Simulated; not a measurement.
# SbP: the cost of one run

Program: an electronic-structure code. Level of theory: DFT PBE+D3(BJ), scalar-relativistic, plane waves, PAW. These are calculated values, not measurements.

### 1 The structure to begin with

It takes space group P3m1 (No. 156, trigonal). The conventional cell has a = 3.559 Å, b = 3.559 Å, c = 19.353 Å, α = 90.00°, β = 90.00°, γ = 120.00°. Around P (site symmetry 3m) lie 3 Sb at 2.46 Å. Sb (site symmetry 3m) is surrounded by 3 P at 2.46 Å.

As a file:

```
P Sb
1.0
     3.55851    0.00000    0.00000
    -1.77925    3.08176    0.00000
     0.00000    0.00000   19.35300
P Sb
1 1
Direct
  0.33333 0.66667 0.53496
  0.66667 0.33333 0.46504
```

Free-standing sheet.

### 2 Relaxing the sheet and its cell in the plane

The input, input.yaml:

```yaml
crystal:
  lattice:
    - [3.55850713, 0.0, 0.0]
    - [-1.77925357, 3.08175757, 0.0]
    - [0.0, 0.0, 19.3529999689]
  atoms:
    - { symbol: P, position: [0.33333333, 0.66666667, 0.5349558201] }
    - { symbol: Sb, position: [0.66666667, 0.33333333, 0.4650441799] }
basis:
  ecutwfc: 420.0
  fft_grid_basis: typed
kpoints:
  mp_grid: { grid: [12, 12, 1] }
hamiltonian:
  xc: pbe
  dispersion: d3bj
  pseudopotentials: { kind: paw }
scf:
  occupations: { method: gaussian, width: 0.05 }
output:
  forces: true
  eigenvalues: true
  stress: true
efield:
  axis: 3
  dipole_correction: true
  ramp_width: 0.04
relax:
  adjacent_minimum: "off"
  f_tol: 0.02
  max_steps: 60
  cell: { fix: [c, alpha, beta], stress_tol: 0.05 }
```

Command:

```bash
> dft run input.yaml --threads 1 --pin off --max-ram 2211MiB --backend cpu --events-out ev --progress --plain --runs-dir out
```

What time and memory should one allow on 1 thread of Arm Neoverse N1, shared host?

About 61 s, with a peak of 0.4 GiB.
